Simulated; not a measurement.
# WSe2: the cell at several levels of theory, part 2 of 3

The system is a WSe2 bilayer, stacking AA', a generated structure that needn't be the ground state.

Plane waves. Earlier steps stand in the parts before.

### Step 3. Relaxing with r2SCAN+rVV10

It starts from the cell of step 2.

Input file input.yaml:

```yaml
crystal:
  lattice:
    - [3.2825278395, 0.0, 0.0]
    - [-1.6412639197, 2.8427524976, 0.0]
    - [0.0, 0.0, 44.8155508752]
  atoms:
    - { symbol: W, position: [0.3333333333, 0.6666666667, 0.2409788084] }
    - { symbol: Se, position: [0.6666666667, 0.3333333333, 0.2785592125] }
    - { symbol: Se, position: [0.6666666667, 0.3333333333, 0.2033829538] }
    - { symbol: W, position: [0.6666666667, 0.3333333333, 0.3838043183] }
    - { symbol: Se, position: [0.3333333333, 0.6666666667, 0.4214001728] }
    - { symbol: Se, position: [0.3333333333, 0.6666666667, 0.3462239142] }
  periodic: [true, true, false]
kpoints:
  mp_grid: { grid: [12, 12, 1] }
hamiltonian:
  xc: r2scan
  dispersion: rvv10
scf:
  occupations: { method: fermi_dirac, width: 0.02 }
relax:
  f_tol: 0.005
  cell: {}
```

Log:

```text
Engine: dft, x86_64-unknown-linux-gnu
Pseudopotentials: kind: paw
Pseudopotential: W, paw, valence charge 14, recommended cutoff 500 eV (meta_gga), W.paw
Pseudopotential: Se, paw, valence charge 16, recommended cutoff 500 eV (meta_gga), Se.paw
Functional definition: r2SCAN+rVV10
  parameter k0 = 0.174
  parameter k1 = 0.065
  parameter a1 = 4.9479
  exchange = r2scan_x(k0 = k0, k1 = k1, a1 = a1)
  correlation = r2scan_c + rvv10(11.95, 0.0093)
Crystal: 6 atoms, lattice volume = 418.192 Å³
Basis set: ecut = 500 eV, 10453 PW (Γ), exchange–correlation on 108×108×1500 points (64 copies of the dense FFT grid, shifted against one another)
Bands: 56, of which v1, the nominal top of the filled ones, is band 46 counted from 1 (45 counted from 0)
Symmetry: 12 space group operations
Space group: P-3m1 (ITA 164), of the structure as read, at distance tolerance 7.5e-5 Å
k-points: 19 of 144
Non-local potential: W, projectors of the file, l = 0: 3, l = 1: 2, l = 2: 2, l = 3: 1
Non-local potential: Se, projectors of the file, l = 0: 2, l = 1: 2, l = 2: 3, l = 3: 1
PAW form: soft (Blöchl's): semilocal exchange-correlation on the pseudo side does not see the compensation charge
rVV10 density: all electrons in the spheres
PAW frozen core: W, regenerated for the run's functional (the file was generated under x = pbe(κ = 0.804, μ = 0.2195149727645171), c = pbe(β = 0.06672455060314922))
PAW frozen core: Se, regenerated for the run's functional (the file was generated under x = pbe(κ = 0.804, μ = 0.2195149727645171), c = pbe(β = 0.06672455060314922))
PAW one-centre angular grid: W, 590 points (default); XC on 160 Gauss nodes
PAW one-centre angular grid: Se, 590 points (default); XC on 160 Gauss nodes
Initial density: superposition of atomic densities (neutral atoms: chi_scale 0, normalization atom), corrected by the library's trained network
Initial wavefunctions: pseudopotential atomic-orbital guess
Functional: x = r2scan, c = r2scan + rvv10(b = 11.95, C = 0.0093); τ floored in thin density (d = 2e-4 eV/Å³)
SCF iter   1: F=—  HF=-42699.615648 eV  |F-HF|=—  |Δ(HF+E_count)|=         —  Δρ=3.19e-3  dr2=7.52e-2  dr2_τ=8.38e-2  ethr=1.77e-3  ⟨swp⟩=16.3  Hψ=6337  notcnv=0
preconditioner: auto → Resta (q_TF=auto, 2.120 Å⁻¹)  ε∞=2.4  [insulator: Δε(μ)=1.387 eV  Ē_g=9.357 eV  σ=0.020 eV  W_gap=1.00  n_scr=30 (ndim 8)  ℏωp=10.9 eV  f_vac=0.703  D(μ)=0.00/eV (n_scr^D=0)  ε∞_Penn≈2.4  vacuum switching on, ρ_ref=6.3e-3 e/Å³]
SCF iter   2: F=—  HF=-42699.746635 eV  |F-HF|=—  |Δ(HF+E_count)|=   1.31e-1  Δρ=2.34e-3  dr2=8.10e-2  dr2_τ=2.98e-3  ethr=8.17e-5  ⟨swp⟩=5.6  Hψ=3185  notcnv=0  defer=19
SCF iter   3: F=—  HF=-42699.744100 eV  |F-HF|=—  |Δ(HF+E_count)|=   2.54e-3  Δρ=1.61e-3  dr2=1.22e-2  dr2_τ=4.53e-4  ethr=8.17e-5  ⟨swp⟩=4.4  Hψ=1827  notcnv=0  defer=20
SCF iter   4: F=—  HF=-42699.748399 eV  |F-HF|=—  |Δ(HF+E_count)|=   4.30e-3  Δρ=7.83e-4  dr2=2.33e-3  dr2_τ=1.21e-4  ethr=1.32e-5  ⟨swp⟩=3.9  Hψ=1885  notcnv=0  defer=19
SCF iter   5: F=—  HF=-42699.749967 eV  |F-HF|=—  |Δ(HF+E_count)|=   1.57e-3  Δρ=2.24e-4  dr2=4.15e-4  dr2_τ=6.27e-5  ethr=2.53e-6  ⟨swp⟩=3.7  Hψ=2275  notcnv=0  defer=38
SCF iter   6: F=—  HF=-42699.750145 eV  |F-HF|=—  |Δ(HF+E_count)|=   1.78e-4  Δρ=7.90e-5  dr2=2.86e-5  dr2_τ=6.77e-7  ethr=4.51e-7  ⟨swp⟩=2.9  Hψ=1456  notcnv=0  defer=38
SCF iter   7: F=—  HF=-42699.750196 eV  |F-HF|=—  |Δ(HF+E_count)|=   5.08e-5  Δρ=1.86e-5  dr2=1.70e-6  dr2_τ=1.71e-7  ethr=3.11e-8  ⟨swp⟩=3.5  Hψ=2262  notcnv=0  defer=38
SCF iter   8: F=—  HF=-42699.750197 eV  |F-HF|=—  |Δ(HF+E_count)|=   1.27e-6  Δρ=4.32e-6  dr2=1.06e-7  dr2_τ=2.49e-8  ethr=1.84e-9  ⟨swp⟩=3.7  Hψ=2427  notcnv=0  defer=38
SCF iter   9: F=-42699.750197 eV  HF=-42699.750197 eV  |F-HF|=1.67e-8  |Δ(HF+E_count)|=   2.17e-8  Δρ=1.08e-6  dr2=7.05e-9  dr2_τ=1.67e-10  ethr=1.09e-10  ⟨swp⟩=7.8  Hψ=4809  notcnv=0
SCF 1 converged in 9 iterations: F = -42699.750197 eV  dr2 = 7.05e-9
relax step   1: F+E_penalty+E_count = -42699.75019726 eV  Δ(F+E_penalty+E_count) = +0.000e0 eV  max|allowed force component| = 3.299e-1 eV/Å  Δτ_max = 0.0000 Å  P = +0.776 N/m  Ω = 418.192 Å³  fix = [c, alpha, beta]  reactions: c +0.000 N/m  (9 SCF iters, dr2 threshold 1.00e-7 eV, accepted)
Crystal: 6 atoms, lattice volume = 430.485 Å³
Basis set: ecut = 500 eV, 10795 PW (Γ), exchange–correlation on 108×108×1500 points (64 copies of the dense FFT grid, shifted against one another)
rVV10 density: all electrons in the spheres
Initial density: handed on by an earlier stage of this run
Initial wavefunctions: those handed on with the density
iter 1 solved again at ethr=1.31e-4 eV; its pass at ethr=3.10e-3 eV (dr2=1.20e-1 eV) is discarded
SCF iter   1: F=—  HF=-42698.507823 eV  |F-HF|=—  |Δ(HF+E_count)|=         —  Δρ=6.24e-3  dr2=1.22e-1  dr2_τ=4.62e0  ethr=1.31e-4  ⟨swp⟩=3.0  Hψ=7463  notcnv=0
preconditioner: auto → Resta (q_TF=auto, 2.110 Å⁻¹)  ε∞=2.3  [insulator: Δε(μ)=1.180 eV  Ē_g=9.337 eV  σ=0.020 eV  W_gap=1.00  n_scr=30 (ndim 8)  ℏωp=10.7 eV  f_vac=0.701  D(μ)=0.00/eV (n_scr^D=0)  ε∞_Penn≈2.3  vacuum switching on, ρ_ref=6.3e-3 e/Å³]
SCF iter   2: F=—  HF=-42699.712995 eV  |F-HF|=—  |Δ(HF+E_count)|=    1.21e0  Δρ=4.21e-3  dr2=1.27e-1  dr2_τ=4.54e-3  ethr=1.31e-4  ⟨swp⟩=5.4  Hψ=3168  notcnv=0
SCF iter   3: F=—  HF=-42699.712160 eV  |F-HF|=—  |Δ(HF+E_count)|=   8.35e-4  Δρ=2.89e-3  dr2=5.38e-2  dr2_τ=2.61e-3  ethr=1.31e-4  ⟨swp⟩=3.9  Hψ=1976  notcnv=0  defer=38
SCF iter   4: F=—  HF=-42699.719425 eV  |F-HF|=—  |Δ(HF+E_count)|=   7.26e-3  Δρ=1.27e-3  dr2=1.82e-2  dr2_τ=9.76e-4  ethr=5.85e-5  ⟨swp⟩=3.7  Hψ=1844  notcnv=0  defer=38
SCF iter   5: F=—  HF=-42699.717432 eV  |F-HF|=—  |Δ(HF+E_count)|=   1.99e-3  Δρ=4.96e-4  dr2=1.75e-3  dr2_τ=1.61e-4  ethr=1.98e-5  ⟨swp⟩=3.1  Hψ=1801  notcnv=0  defer=38
SCF iter   6: F=—  HF=-42699.716808 eV  |F-HF|=—  |Δ(HF+E_count)|=   6.24e-4  Δρ=2.87e-4  dr2=3.88e-4  dr2_τ=1.00e-5  ethr=1.90e-6  ⟨swp⟩=3.6  Hψ=1733  notcnv=0  defer=38
SCF iter   7: F=—  HF=-42699.717029 eV  |F-HF|=—  |Δ(HF+E_count)|=   2.21e-4  Δρ=8.44e-5  dr2=5.45e-5  dr2_τ=2.91e-6  ethr=4.22e-7  ⟨swp⟩=3.1  Hψ=1994  notcnv=0  defer=38
SCF iter   8: F=—  HF=-42699.717019 eV  |F-HF|=—  |Δ(HF+E_count)|=   1.06e-5  Δρ=1.42e-5  dr2=1.04e-6  dr2_τ=1.88e-7  ethr=5.93e-8  ⟨swp⟩=3.2  Hψ=1934  notcnv=0  defer=38
SCF iter   9: F=-42699.717019 eV  HF=-42699.717019 eV  |F-HF|=7.94e-9  |Δ(HF+E_count)|=   3.46e-9  Δρ=4.24e-6  dr2=5.45e-8  dr2_τ=1.09e-8  ethr=6.52e-10  ⟨swp⟩=7.7  Hψ=4760  notcnv=0
SCF 2 converged in 9 iterations: F = -42699.717019 eV  dr2 = 5.45e-8
relax step   2: F+E_penalty+E_count = -42699.71701874 eV  Δ(F+E_penalty+E_count) = +3.318e-2 eV  max|allowed force component| = 6.273e-1 eV/Å  Δτ_max = 0.1919 Å  P = -0.626 N/m  Ω = 430.485 Å³  energy of the carried Pulay correction = -7.107e-4 eV  fix = [c, alpha, beta]  (9 SCF iters, dr2 threshold 6.00e-7 eV, rejected (line search))
Crystal: 6 atoms, lattice volume = 422.239 Å³
Basis set: ecut = 500 eV, 10555 PW (Γ), exchange–correlation on 108×108×1500 points (64 copies of the dense FFT grid, shifted against one another)
rVV10 density: all electrons in the spheres
iter 1 solved again at ethr=2.67e-5 eV; its pass at ethr=3.10e-3 eV (dr2=2.46e-2 eV) is discarded
SCF iter   1: F=—  HF=-42699.527675 eV  |F-HF|=—  |Δ(HF+E_count)|=         —  Δρ=3.10e-3  dr2=2.56e-2  dr2_τ=9.04e-1  ethr=2.67e-5  ⟨swp⟩=4.0  Hψ=7460  notcnv=0
preconditioner: auto → Resta (q_TF=auto, 2.116 Å⁻¹)  ε∞=2.3  [insulator: Δε(μ)=1.465 eV  Ē_g=9.363 eV  σ=0.020 eV  W_gap=1.00  n_scr=30 (ndim 8)  ℏωp=10.8 eV  f_vac=0.701  D(μ)=0.00/eV (n_scr^D=0)  ε∞_Penn≈2.3  vacuum switching on, ρ_ref=6.4e-3 e/Å³]
SCF iter   2: F=—  HF=-42699.770074 eV  |F-HF|=—  |Δ(HF+E_count)|=   2.42e-1  Δρ=1.77e-3  dr2=8.56e-3  dr2_τ=6.50e-4  ethr=2.67e-5  ⟨swp⟩=4.4  Hψ=2826  notcnv=0
SCF iter   3: F=—  HF=-42699.773812 eV  |F-HF|=—  |Δ(HF+E_count)|=   3.74e-3  Δρ=9.36e-4  dr2=7.53e-3  dr2_τ=2.42e-4  ethr=9.31e-6  ⟨swp⟩=4.0  Hψ=2239  notcnv=0
SCF iter   4: F=—  HF=-42699.774843 eV  |F-HF|=—  |Δ(HF+E_count)|=   1.03e-3  Δρ=3.57e-4  dr2=5.05e-3  dr2_τ=7.31e-5  ethr=8.18e-6  ⟨swp⟩=3.9  Hψ=1904  notcnv=0
SCF iter   5: F=—  HF=-42699.773980 eV  |F-HF|=—  |Δ(HF+E_count)|=   8.63e-4  Δρ=1.81e-4  dr2=5.64e-4  dr2_τ=1.26e-5  ethr=5.49e-6  ⟨swp⟩=2.8  Hψ=1671  notcnv=0
SCF iter   6: F=—  HF=-42699.773919 eV  |F-HF|=—  |Δ(HF+E_count)|=   6.10e-5  Δρ=7.25e-5  dr2=3.89e-5  dr2_τ=2.02e-6  ethr=6.13e-7  ⟨swp⟩=2.9  Hψ=1689  notcnv=0
SCF iter   7: F=—  HF=-42699.773923 eV  |F-HF|=—  |Δ(HF+E_count)|=   3.54e-6  Δρ=1.82e-5  dr2=1.88e-6  dr2_τ=3.97e-8  ethr=4.23e-8  ⟨swp⟩=3.6  Hψ=2051  notcnv=0
SCF iter   8: F=—  HF=-42699.774133 eV  |F-HF|=—  |Δ(HF+E_count)|=   2.10e-4  Δρ=3.81e-6  dr2=5.07e-8  dr2_τ=3.13e-9  ethr=2.05e-9  ⟨swp⟩=3.4  Hψ=2113  notcnv=0
SCF iter   9: F=—  HF=-42699.774133 eV  |F-HF|=—  |Δ(HF+E_count)|=   4.56e-8  Δρ=1.03e-6  dr2=5.04e-9  dr2_τ=2.64e-10  ethr=5.51e-11  ⟨swp⟩=3.9  Hψ=2492  notcnv=0
SCF iter  10: F=—  HF=-42699.774133 eV  |F-HF|=—  |Δ(HF+E_count)|=   2.02e-9  Δρ=2.24e-7  dr2=1.80e-10  dr2_τ=1.72e-11  ethr=5.48e-12  ⟨swp⟩=3.3  Hψ=2283  notcnv=0
SCF iter  11: F=—  HF=-42699.774133 eV  |F-HF|=—  |Δ(HF+E_count)|=  1.16e-10  Δρ=6.24e-8  dr2=2.35e-11  dr2_τ=2.81e-12  ethr=1.00e-12  ⟨swp⟩=3.9  Hψ=2408  notcnv=0
SCF iter  12: F=-42699.774133 eV  HF=-42699.774133 eV  |F-HF|=3.42e-10  |Δ(HF+E_count)|=  3.20e-10  Δρ=1.55e-8  dr2=1.92e-12  dr2_τ=4.83e-14  ethr=1.00e-12  ⟨swp⟩=10.4  Hψ=7236  notcnv=0
SCF 3 converged in 12 iterations: F = -42699.774133 eV  dr2 = 1.92e-12
relax step   3: F+E_penalty+E_count = -42699.77413263 eV  Δ(F+E_penalty+E_count) = -2.394e-2 eV  max|allowed force component| = 1.990e-2 eV/Å  Δτ_max = 0.0924 Å  P = +0.131 N/m  Ω = 422.239 Å³  energy of the carried Pulay correction = -2.363e-4 eV  fix = [c, alpha, beta]  reactions: c +0.000 N/m  (12 SCF iters, accepted)
[... 13 lines left out ...]
relax step   4: F+E_penalty+E_count = -42699.77441017 eV  Δ(F+E_penalty+E_count) = -2.775e-4 eV  max|allowed force component| = 1.805e-2 eV/Å  Δτ_max = 0.0125 Å  P = -0.068 N/m  Ω = 422.556 Å³  energy of the carried Pulay correction = -2.547e-4 eV  fix = [c, alpha, beta]  reactions: c -0.000 N/m  (8 SCF iters, dr2 threshold 2.48e-8 eV, accepted)
[... 13 lines left out ...]
relax step   5: F+E_penalty+E_count = -42699.77447683 eV  Δ(F+E_penalty+E_count) = -6.666e-5 eV  max|allowed force component| = 6.868e-4 eV/Å  Δτ_max = 0.0059 Å  P = +0.001 N/m  Ω = 422.468 Å³  energy of the carried Pulay correction = -2.495e-4 eV  fix = [c, alpha, beta]  reactions: c +0.000 N/m  (8 SCF iters, dr2 threshold 2.04e-8 eV, accepted)
rVV10 density: all electrons in the spheres
Initial wavefunctions: pseudopotential atomic-orbital guess (no wavefunctions were taken with the density)
iter 1 solved again at ethr=4.21e-7 eV; its pass at ethr=3.10e-3 eV (dr2=3.88e-4 eV) is discarded
SCF iter   1: F=—  HF=-42699.774667 eV  |F-HF|=—  |Δ(HF+E_count)|=         —  Δρ=1.55e-5  dr2=6.85e-8  dr2_τ=6.53e-7  ethr=4.21e-7  ⟨swp⟩=7.2  Hψ=11121  notcnv=0
eigensolver tolerance schedule: the retry pair's looser diagonalisation over-reported the residual by 5659.15 of it (diagonalisation noise at 3.34 of the residual, at the tolerance the schedule requests for it); recorded, not acted on — ethr = c·dr2/N_el stays at c = 1.0e-1
preconditioner: auto → Resta (q_TF=auto, 2.116 Å⁻¹)  ε∞=2.3  [insulator: Δε(μ)=1.536 eV  Ē_g=9.345 eV  σ=0.020 eV  W_gap=1.00  n_scr=30 (ndim 8)  ℏωp=10.8 eV  f_vac=0.701  D(μ)=0.00/eV (n_scr^D=0)  ε∞_Penn≈2.3  vacuum switching on, ρ_ref=6.3e-3 e/Å³]
SCF iter   2: F=—  HF=-42699.774722 eV  |F-HF|=—  |Δ(HF+E_count)|=   5.52e-5  Δρ=7.95e-6  dr2=2.75e-8  dr2_τ=9.45e-8  ethr=7.45e-11  ⟨swp⟩=6.6  Hψ=4022  notcnv=0
SCF iter   3: F=—  HF=-42699.774729 eV  |F-HF|=—  |Δ(HF+E_count)|=   6.54e-6  Δρ=2.92e-6  dr2=3.47e-8  dr2_τ=1.08e-8  ethr=2.98e-11  ⟨swp⟩=4.1  Hψ=2304  notcnv=0
SCF iter   4: F=—  HF=-42699.774730 eV  |F-HF|=—  |Δ(HF+E_count)|=   9.58e-7  Δρ=4.00e-7  dr2=3.55e-9  dr2_τ=1.73e-10  ethr=2.98e-11  ⟨swp⟩=3.2  Hψ=1690  notcnv=0
SCF iter   5: F=—  HF=-42699.774730 eV  |F-HF|=—  |Δ(HF+E_count)|=  8.88e-10  Δρ=2.57e-7  dr2=4.29e-10  dr2_τ=1.05e-10  ethr=3.86e-12  ⟨swp⟩=3.0  Hψ=1868  notcnv=0
SCF iter   6: F=—  HF=-42699.774730 eV  |F-HF|=—  |Δ(HF+E_count)|=  2.26e-10  Δρ=1.28e-7  dr2=4.55e-11  dr2_τ=7.37e-12  ethr=1.00e-12  ⟨swp⟩=2.5  Hψ=1447  notcnv=0
SCF iter   7: F=-42699.774730 eV  HF=-42699.774730 eV  |F-HF|=5.82e-11  |Δ(HF+E_count)|=  2.98e-10  Δρ=2.14e-8  dr2=3.77e-12  dr2_τ=6.13e-13  ethr=1.00e-12  ⟨swp⟩=15.0  Hψ=7341  notcnv=0
SCF 6 converged in 7 iterations: F = -42699.774730 eV  dr2 = 3.77e-12
relax step   6: F+E_penalty+E_count = -42699.77472955 eV  Δ(F+E_penalty+E_count) = -2.527e-4 eV  max|allowed force component| = 6.889e-4 eV/Å  Δτ_max = 0.0000 Å  P = +0.003 N/m  Ω = 422.468 Å³  fix = [c, alpha, beta]  reactions: c +0.000 N/m  stress off target by 3.38e-3 N/m on what of the cell is left free  SCF on the basis re-selected at this cell (its energy is not comparable with the rows above)  (7 SCF iters)
basis re-selected at this cell: Δ(F+E_penalty+E_count) = -2.527e-4 eV, ΔP = +0.002 N/m vs the last step (what re-selecting the basis moved, of the pressure what is left beyond the Pulay correction that the steps carried, after the strain that the cell walked since its last selection, with what the two solves' SCF thresholds leave and, on support functions, any second-order correction that the steps lacked; it is no measure of the basis error at this ecutwfc). This SCF's stress stands 3.38e-3 N/m from its target on what of the cell is left free (relax.cell.stress_2d_tol is 5.00e-2 N/m) and its largest allowed force component is 6.89e-4 eV/Å (relax.f_tol is 5.00e-3 eV/Å): within both
SCF converged after 7 iterations
Free energy (F): -42699.774730 eV
Harris-Foulkes:  -42699.774730 eV  (|F-HF|=5.82e-11)
Internal energy: -42699.774730 eV  (E = F + TS)
E sigma→0 (E₀):  -42699.774730 eV
Fermi energy:    -4.476626 eV
--- Per-component energies (eV) ---
  E_band       = -3403.396120
  E_kinetic    = 1380.133943
  E_local      = -584614.520985  (includes V_loc(G=0)·N_el)
  E_nonlocal   = -2376.525077
  E_hartree    = 291271.953504
  E_xc         = -881.821281
  E_vxc        = -943.085856  (∫ρ·V_xc dr)
  E_paw        = -24887.565946  (= ΣΔE_a)
  E_vpaw       = 558.942576  (= ΣTr[D̂ρ^β])
  E_aug_tail   = -0.000911  (compensation charges beyond the density's cutoff)
  E_vtau       = 47.753276  (kinetic-family band-sum trace: ∫τ·v_τ [+ j·A + Jᵃ·Aᵃ] dr)
  E_ewald      = 277416.807003
  E_core_change = -8.234979  (= ΣΔE_core)
  E_smearing   = -0.000000  (= −TS)
  E_closure    = -0.000000  (closes the sum)
  Σ components = -42699.774730   (vs F -42699.774730, Δ=0.00e0)
--- Forces (eV/Å), atoms counted from 1 ---
  atom   1  W     -0.00000000     0.00000000    -0.00042714
  atom   2  Se    -0.00000000    -0.00000000    -0.00068891
  atom   3  Se     0.00000000    -0.00000000    -0.00055971
  atom   4  W     -0.00000000    -0.00000000     0.00042714
  atom   5  Se    -0.00000000     0.00000000     0.00055971
  atom   6  Se     0.00000000     0.00000000     0.00068891
  max |Σ_I F_I| component: 2.08e-17 eV/Å
--- 2D stress c σ (N/m, compression-positive) ---
        0.003385      -0.000000      -0.000000
       -0.000000       0.003385       0.000000
       -0.000000       0.000000       0.000000
  P = ½ c Tr σ = 0.0034 N/m
--- Band table (eV; the first three rows and the last of 19) ---
  k-point 0: bands = ["-81.2367", "-81.2367", "-53.7243", "-53.7243", "-53.7243", "-53.7243", "-53.7208", "-53.7208", "-53.7208", "-53.7208", "-53.6938", "-53.6938", "-53.6936", "-53.6936", "-53.6870", "-53.6870", "-53.6870", "-53.6870", "-53.6799", "-53.6796", "-53.6715", "-53.6715", "-44.8770", "-44.8770", "-44.7549", "-44.7549", "-44.7549", "-44.7549", "-20.8527", "-20.7490", "-19.5203", "-19.3463", "-12.1018", "-11.5989", "-8.1747", "-7.8804", "-7.8804", "-7.8730", "-7.8730", "-7.0889", "-6.7048", "-6.7048", "-6.6822", "-6.6822", "-5.8323", "-5.2261", "-2.2428", "-2.2428", "-2.2153", "-2.2153", "-2.0873", "-2.0873", "-2.0086", "-2.0086", "-0.3687", "-0.2525"]
  k-point 1: bands = ["-81.2359", "-81.2359", "-53.7243", "-53.7243", "-53.7240", "-53.7240", "-53.7208", "-53.7208", "-53.7205", "-53.7205", "-53.6939", "-53.6938", "-53.6937", "-53.6936", "-53.6871", "-53.6871", "-53.6870", "-53.6870", "-53.6797", "-53.6795", "-53.6714", "-53.6714", "-44.8735", "-44.8735", "-44.7716", "-44.7716", "-44.7588", "-44.7588", "-20.7437", "-20.6402", "-19.4643", "-19.2949", "-11.9651", "-11.4625", "-8.3353", "-8.2000", "-8.1877", "-7.7786", "-7.7682", "-7.5189", "-6.8889", "-6.8634", "-6.7103", "-6.5124", "-5.8443", "-5.3416", "-2.4632", "-2.4270", "-2.4260", "-2.3588", "-2.2513", "-2.1474", "-2.0453", "-2.0108", "-0.0793", "-0.0407"]
  k-point 2: bands = ["-81.2339", "-81.2339", "-53.7243", "-53.7243", "-53.7231", "-53.7231", "-53.7208", "-53.7208", "-53.7196", "-53.7196", "-53.6942", "-53.6940", "-53.6940", "-53.6937", "-53.6875", "-53.6875", "-53.6871", "-53.6871", "-53.6793", "-53.6791", "-53.6710", "-53.6709", "-44.8638", "-44.8638", "-44.8170", "-44.8170", "-44.7692", "-44.7692", "-20.4310", "-20.3289", "-19.3040", "-19.1481", "-11.5846", "-11.0874", "-8.9779", "-8.9498", "-8.7424", "-8.2188", "-7.4985", "-7.4789", "-7.3193", "-7.2889", "-6.9124", "-6.5720", "-5.9744", "-5.7417", "-3.1245", "-2.8470", "-2.6054", "-2.5662", "-2.4532", "-2.3852", "-1.6467", "-1.5669", "0.3627", "0.3790"]
  k-point 18: bands = ["-81.2241", "-81.2241", "-53.7222", "-53.7222", "-53.7211", "-53.7211", "-53.7183", "-53.7183", "-53.7176", "-53.7176", "-53.6957", "-53.6954", "-53.6947", "-53.6947", "-53.6887", "-53.6886", "-53.6881", "-53.6881", "-53.6773", "-53.6773", "-53.6689", "-53.6689", "-44.9391", "-44.9391", "-44.9107", "-44.9107", "-44.8176", "-44.8176", "-18.4140", "-18.4140", "-18.2792", "-18.2792", "-11.0171", "-10.9334", "-10.8736", "-10.8736", "-9.9765", "-9.8614", "-9.3619", "-9.3619", "-8.8015", "-8.8015", "-7.8182", "-7.8182", "-5.4175", "-5.3125", "-3.6518", "-3.6518", "-2.5889", "-2.0330", "-1.6398", "-1.6398", "-0.1420", "-0.1420", "1.0466", "1.1400"]
--- Relaxed structure (5 steps of the walk, 4 accepted, 1 SCFs on fresh bases) ---
  F+E_penalty+E_count = -42699.77472955 eV   max|allowed force component| = 6.889e-4 eV/Å   (the final SCF, on the basis selected at the relaxed cell)
  cell:  # Å, volume = 422.4675 Å³
    - [3.2992633008074095, -2.9014707524422645e-11, 1.3765856285429527e-129]
    - [-1.6496316503785773, 2.857245832287424, -2.660630276228211e-129]
    - [1.879418737205075e-128, -3.1093593249468463e-128, 44.8155508752]
  atoms:
    - { symbol: W, position: [0.3333333333333333, 0.6666666666666665, 0.23894284553484063] }
    - { symbol: Se, position: [0.6666666666666666, 0.33333333333333326, 0.2761151100414715] }
    - { symbol: Se, position: [0.6666666666666666, 0.33333333333333326, 0.2018041465868501] }
    - { symbol: W, position: [0.6666666666666666, 0.33333333333333326, 0.3858402811318259] }
    - { symbol: Se, position: [0.3333333333333333, 0.6666666666666665, 0.4229789800798164] }
    - { symbol: Se, position: [0.3333333333333333, 0.6666666666666665, 0.3486680166251951] }
```

Wall time 45 s (1 × NVIDIA H100 80GB HBM3 with 2 threads of AMD EPYC 7R13 (Zen 3), shared host); peak host memory 1.7 GiB.

The path of the relaxation:

```csv
step,energy change (meV/atom),largest force (eV/Å),area (Å²/atom)
1,0.0,0.3299,1.555
2*,5.5,0.6273,1.601
3,-4.0,0.0199,1.570
4,-4.0,0.0180,1.571
5,-4.0,0.0007,1.571
6,-4.1,0.0007,1.571
```

A star marks a trial step that the optimiser took back.

The table lists every geometry solved, with passes on a fresh basis, whose energies don't compare exactly with the rows above.

```
                       before  after    change
                a (Å)   3.283  3.299   +0.51 %
       area (Å²/atom)   1.555  1.571   +1.02 %
shortest distance (Å)   2.535  2.530   -0.23 %
        thickness (Å)   9.771  9.912  +0.142 Å
```

(Part 2 of 3 ends here.)
